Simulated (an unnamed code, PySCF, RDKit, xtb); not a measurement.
# Which structure has the formula AlCBrO−?, part 2 of 2

Only the formula AlCBrO− is given (charge -1, odd number of electrons). Aim: find the structure of lowest free energy at 298.15 K, then its properties.

xtb, the unnamed code and PySCF; isolated molecules. Earlier steps stand in the parts before.

### Step 13. Density, orbitals and dipole (PBE0/def2-TZVPD)

The input, input.yaml:

```yaml
basis:
  gaussian: {orbitals: def2-TZVPD}
crystal:
  periodic: [false, false, false]
  atoms:
    - symbol: C
      position_ang: [0.139081, -1.922985, 2.708585]
    - symbol: Al
      position_ang: [-0.898878, -0.510700, 3.713360]
    - symbol: Br
      position_ang: [-3.055957, -1.455270, 2.874493]
    - symbol: O
      position_ang: [0.962916, -2.612129, 2.236864]
total_charge: -1
magnetization: {spin_polarized: true, initial_magnetization: 1}
hamiltonian: {xc: pbe0}
output: {forces: true, orbitals: {seedname: orbitals}}
```

Command:

```
dft run input.yaml --threads 2 --pin off --max-ram 4350MiB --events-out events.jsonl --progress --plain --runs-dir runs
```

What it wrote, shortened:

```text
Warning: RAYON_NUM_THREADS=2 ignored (pool sized by the plan → 2); use --threads N
Functional definition: PBE0
  name "PBE0"
[...]
1124 factors; their error is unknown
[...]
mean field -79716.03259619 eV, -2929.5101644423 hartree, gradient 1.9e-5 eV, S^2 0.757306; 1 other end points of the search recorded, 0 dependent functions left out
[...]
reference -79716.03263687 eV, -2929.5101659372 hartree; 32, 31 occupied and 145, 146 virtual orbitals, 1124 factors
Total energy: -79716.03263687 eV, -2929.5101659372 hartree
Atom 0 at     0.139081    -1.922985     2.708585 Å, force     0.357910    -0.288594    -0.196789 eV/Å
Atom 1 at    -0.898878    -0.510700     3.713360 Å, force    -0.032931    -0.054571    -0.043099 eV/Å
Atom 2 at    -3.055957    -1.455270     2.874493 Å, force     0.049885     0.025927     0.022480 eV/Å
Atom 3 at     0.962916    -2.612129     2.236864 Å, force    -0.374864     0.317239     0.217408 eV/Å
Dipole moment:    -0.416207    -0.322816    -0.267907 e Å
```

Run time: 9.6 s. Hardware: 2 threads of Arm Neoverse V2, shared host; peak memory 0.57 GiB.

### Step 14. Frequencies after a tight-binding relaxation (GFN2-xTB)

The input, start.xyz:

```xyz
4
c423a
C      0.139081    -1.922985     2.708585
Al    -0.898878    -0.510700     3.713360
Br    -3.055957    -1.455270     2.874493
O      0.962916    -2.612129     2.236864
```

Command:

```
xtb start.xyz --gfn 2 --ohess tight --chrg -1 --uhf 1
```

What it wrote, shortened:

```text
* xtb version 6.7.1
[...]
          :  # basis functions                  28          :
[...]
          :  # electrons                        21          :
[...]
          :  Hamiltonian                  GFN2-xTB          :
[...]
          :  net charge                         -1          :
          :  unpaired electrons                  1          :
[...]
   *** convergence criteria satisfied after 24 iterations ***
[...]
   *** GEOMETRY OPTIMIZATION CONVERGED AFTER 13 ITERATIONS ***
[...]
   *** convergence criteria satisfied after 3 iterations ***
[...]
         ::                     SUMMARY                     ::
         :::::::::::::::::::::::::::::::::::::::::::::::::::::
         :: total energy             -11.518128775129 Eh    ::
         :: gradient norm              0.000012823621 Eh/a0 ::
         :: HOMO-LUMO gap              0.315154503897 eV    ::
         ::.................................................::
         :: SCC energy               -11.568367552121 Eh    ::
         :: -> isotropic ES            0.143523625588 Eh    ::
         :: -> anisotropic ES         -0.005669666449 Eh    ::
         :: -> anisotropic XC         -0.011279295784 Eh    ::
         :: -> dispersion             -0.002718875180 Eh    ::
         :: repulsion energy           0.050238776991 Eh    ::
         :: add. restraining           0.000000000000 Eh    ::
         :: total charge              -1.000000000000 e     ::
         :::::::::::::::::::::::::::::::::::::::::::::::::::::
[...]
        11        0.9978           -0.0760462              -2.0693 (HOMO)
        12        0.0022           -0.0644647              -1.7542 (LUMO)
[...]
     #   Z          covCN         q      C6AA      α(0)
     1   6          1.698    -0.059    33.042     9.310
     2  13          1.631     0.033   206.948    35.262
     3  35          0.781    -0.527   199.754    22.786
     4   8          0.862    -0.447    22.641     6.380
[...]
molecular dipole:
                 x           y           z       tot (Debye)
 q only:        2.116       3.398      -5.157
   full:        3.187       3.358      -5.125      17.554
molecular quadrupole (traceless):
[...]
          | TOTAL ENERGY              -11.518128775135 Eh   |
          | TOTAL ENTHALPY            -11.504851527209 Eh   |
          | TOTAL FREE ENERGY         -11.541559158015 Eh   |
          | GRADIENT NORM               0.000011398407 Eh/α |
[...]
```

### Step 15. Electronic excitations (TD-B3LYP/def2-SVPD)

Edit start.xyz of step 14 so:

```diff
@@ -1,3 +1,3 @@
 4
-c423a
+CAlBrO
 C      0.139081    -1.922985     2.708585
```

The input, calc.py:

```python
# O=[C-][Al][Br]
from pyscf import gto, dft, tdscf

mol = gto.M(
    atom='start.xyz',
    max_memory=3100,
    spin=1,
    charge=-1,
    basis='def2-svpd',
    verbose=3,
)

ks = dft.UKS(mol, xc='b3lyp')
ks = ks.density_fit(auxbasis='def2-universal-jkfit')
ks.grids.level = 2
ks.max_cycle = 100
ks.kernel()
if not ks.converged:
    ks = ks.newton().run(ks.mo_coeff, ks.mo_occ)

energy = ks.e_tot
print('E(%s) = %.9f' % ('B3LYP', energy))

td = ks.TDA()
td.nstates = 5
td.kernel()
td.analyze()
roots = td.e * 27.211386
osc = td.oscillator_strength()
print('state   eV      nm      f')
for i, (w, f) in enumerate(zip(roots, osc), 1):
    print('%3d %9.4f %8.1f %9.5f' % (i, w, 1239.842 / w, f))
```

Command:

```
OMP_NUM_THREADS=2 python calc.py
```

What it wrote:

```text
WARN: HOMO -0.138003390483789 >= LUMO -0.138003390483788

converged SCF energy = -2929.57889118212  <S^2> = 0.75430533  2S+1 = 2.0043007
E(B3LYP) = -2929.578891182
Excitation energies (eV)
[0.89572121 2.05705553 2.26706519 2.62654169 2.68535396]

** Excitation energies and oscillator strengths **
state   eV      nm      f
  1    0.8957   1384.2   0.00030
  2    2.0571    602.7   0.00883
  3    2.2671    546.9   0.00014
  4    2.6265    472.0   0.00650
  5    2.6854    461.7   0.01327
```

The roots found:

```tsv
excited state	energy (eV)	strength
1	0.896	0.0003
2	2.057	0.0088
3	2.267	0.0001
4	2.627	0.0065
5	2.685	0.0133
```

### Step 16. One electron fewer at the same geometry (PBE0/def2-TZVPD)

The input, input.yaml:

```yaml
crystal:
  periodic: [false, false, false]
  atoms:
    - {symbol: C, position_ang: [0.139081, -1.922985, 2.708585]}
    - {symbol: Al, position_ang: [-0.898878, -0.510700, 3.713360]}
    - {symbol: Br, position_ang: [-3.055957, -1.455270, 2.874493]}
    - {symbol: O, position_ang: [0.962916, -2.612129, 2.236864]}
basis:
  gaussian: {orbitals: def2-TZVPD}
hamiltonian: {xc: {name: PBE0}}
```

Command:

```
dft run input.yaml --threads 2 --pin off --max-ram 4350MiB --events-out events.jsonl --progress --plain --runs-dir runs
```

What it wrote:

```text
Warning: RAYON_NUM_THREADS=2 ignored (pool sized by the plan → 2); use --threads N
[... 2 set-up lines as earlier in the session ...]
  parameter a = 0.25
  parameter kappa = 0.804
  parameter beta = 0.06672455060314922
  exchange = (1 - a)*pbe_x(kappa = kappa, mu = beta*pi^2/3) + a*exact_x
  correlation = pbe_c(beta = beta)
1124 factors; their error is unknown
mean field evaluation 1: about -79711.1322 eV, gradient 3.5e1 eV
mean field evaluation 2: about -79703.9088 eV, gradient 7.1e1 eV
mean field evaluation 4: about -79713.7287 eV, gradient 3.6e0 eV
mean field evaluation 8: about -79713.7736 eV, gradient 1.3e-1 eV
mean field evaluation 16: about -79714.1150 eV, gradient 9.6e-5 eV
mean field -79714.11504367 eV, -2929.4396956870 hartree, gradient 4.5e-5 eV, S^2 0.000000; 0 other end points of the search recorded, 0 dependent functions left out
reference -79714.11508390 eV, -2929.4396971655 hartree; 31, 31 occupied and 146, 146 virtual orbitals, 1124 factors
Total energy: -79714.11508390 eV, -2929.4396971655 hartree
```

Run time: 3.9 s. Hardware: 2 threads of Arm Neoverse V2, shared host.

Difference from the parent: 1.92 eV. Only this spin of the product was run; a higher spin can lie lower.

### Step 17. The quartet at the same geometry (PBE0/def2-TZVPD)

Edit input.yaml of step 16 so:

```diff
@@ -8,3 +8,9 @@
 basis:
-  gaussian: {orbitals: def2-TZVPD}
-hamiltonian: {xc: {name: PBE0}}
+  gaussian:
+    orbitals: def2-TZVPD
+total_charge: -1
+magnetization:
+  spin_polarized: true
+  initial_magnetization: 3
+hamiltonian:
+  xc: {name: PBE0}
```

Command:

```
dft run input.yaml --threads 2 --pin off --max-ram 4350MiB --events-out events.jsonl --progress --plain --runs-dir runs
```

What it wrote, shortened:

```text
Warning: RAYON_NUM_THREADS=2 ignored (pool sized by the plan → 2); use --threads N
[... 7 set-up lines as earlier in the session ...]
1124 factors; their error is unknown
mean field evaluation 1: about -79712.5428 eV, gradient 1.4e1 eV
mean field evaluation 2: about -79710.0259 eV, gradient 2.4e1 eV
mean field evaluation 4: about -79713.7796 eV, gradient 2.1e0 eV
mean field evaluation 8: about -79713.8132 eV, gradient 1.9e-1 eV
mean field evaluation 16: about -79714.1563 eV, gradient 9.0e-4 eV
mean field evaluation 32: about -79713.4047 eV, gradient 3.4e0 eV
mean field -79714.15625701 eV, -2929.4412102494 hartree, gradient 1.7e-5 eV, S^2 3.754845; 3 other end points of the search recorded, 0 dependent functions left out
reference -79714.15629668 eV, -2929.4412117072 hartree; 33, 30 occupied and 144, 147 virtual orbitals, 1124 factors
Total energy: -79714.15629668 eV, -2929.4412117072 hartree
```

Wall time 9.6 s (2 threads of Arm Neoverse V2, shared host); peak memory 0.58 GiB.

It lies 1.88 eV above the doublet.

### Step 18. Stability of the SCF solution (PBE0/def2-SVP)

The input, geometry.xyz:

```xyz
4

C      0.139081    -1.922985     2.708585
Al    -0.898878    -0.510700     3.713360
Br    -3.055957    -1.455270     2.874493
O      0.962916    -2.612129     2.236864
```

The input, calc.py:

```python
from pyscf import gto, dft

mol = gto.M(
    atom='geometry.xyz',
    verbose=3,
    max_memory=3100,
    basis='def2-svp',
    spin=1,
    charge=-1,
)

mf = dft.UKS(mol, xc='pbe0')
mf = mf.density_fit(auxbasis='def2-universal-jkfit')
mf.max_cycle = 100
mf.grids.level = 3
mf.kernel()
if not mf.converged:
    mf = mf.newton().run(mf.mo_coeff, mf.mo_occ)

e_final = mf.e_tot
print('Final energy', e_final)
mo_i, mo_e, stable_i, stable_e = mf.stability(internal=True, external=True, return_status=True)
print('stable: internal', stable_i, 'external', stable_e)
```

Command:

```
OMP_NUM_THREADS=2 python calc.py
```

What it wrote:

```text
WARN: HOMO -0.133253698645545 >= LUMO -0.133253698645546

converged SCF energy = -2928.97159729045  <S^2> = 0.75478333  2S+1 = 2.0047776
Final energy -2928.9715972904514
<class 'pyscf.df.df_jk.DFUKS'> wavefunction is stable in the internal stability analysis
<class 'pyscf.df.df_jk.DFUKS'> wavefunction is stable in the real -> complex stability analysis
<class 'pyscf.df.df_jk.DFUKS'> wavefunction has an UHF/UKS -> GHF/GKS instability
stable: internal True external False
```

The stability test raises a flag; for an open shell a flag towards a general spinor solution can be the free rotation of the spin.

### Step 19. Summary of results

The summary covers parts 1 to 2.

| quantity | value |
| --- | --- |
| lowest structure found | O=[C-][Al][Br], doublet, Cs |
| next finalist | [C][O][Al][Br] ‡, doublet, 20.9 kcal/mol higher in G |
| share at equilibrium, among the finalists | 100.0 % |
| funnel | 26 starts, 7 minima at GFN2-xTB, 6 screening runs, 3 relaxed, 2 ranked |
| harmonic wavenumbers, lowest and highest (PBE0-D3(BJ)/def2-SVPD) | 65 and 1927 cm⁻¹ |
| rotational constants, same geometry | 0.2528, 0.05249, 0.04347 cm⁻¹ |
| HOMO energy (highest over α and β) (PBE0/def2-TZVPD) | -0.13 eV |
| LUMO energy (lowest over α and β) (PBE0/def2-TZVPD) | 2.64 eV |
| lowest excitation (TD-B3LYP/def2-SVPD) | 0.90 eV (f = 0.000) |
| strongest of the states computed, same level | 2.69 eV (f = 0.013) |
| vertical detachment energy | 1.92 eV |
| vertical quartet less doublet | +1.88 eV |

What this shows: `O=[C-][Al][Br]` comes out lowest. Among the finalists first place is clear (20.9 kcal/mol); structures outside the list aren't covered. GFN2-xTB, r2SCAN-D4/def2-SVPD, PBE0-D3(BJ)/def2-SVPD, HF/def2-SVPD and MP2/def2-SVPD already put its bonding pattern lowest among the structures in one piece; HF/STO-3G favours the doublet [C][O][Al][Br] ‡. One minimum inside the window was never screened. In an anion, excitations above the detachment energy lie in the continuum and hang on the basis, so they needn't be bound states. The stability test raises a flag; for an open shell a flag towards a general spinor solution can be the free rotation of the spin. The search is not exhaustive (a finite list of starts, one conformer a finalist), so a lower isomer can't be ruled out.

‡ marks the bonded skeleton alone, with all bonds drawn single: no Lewis structure was assigned that passes a check against the bond lengths.
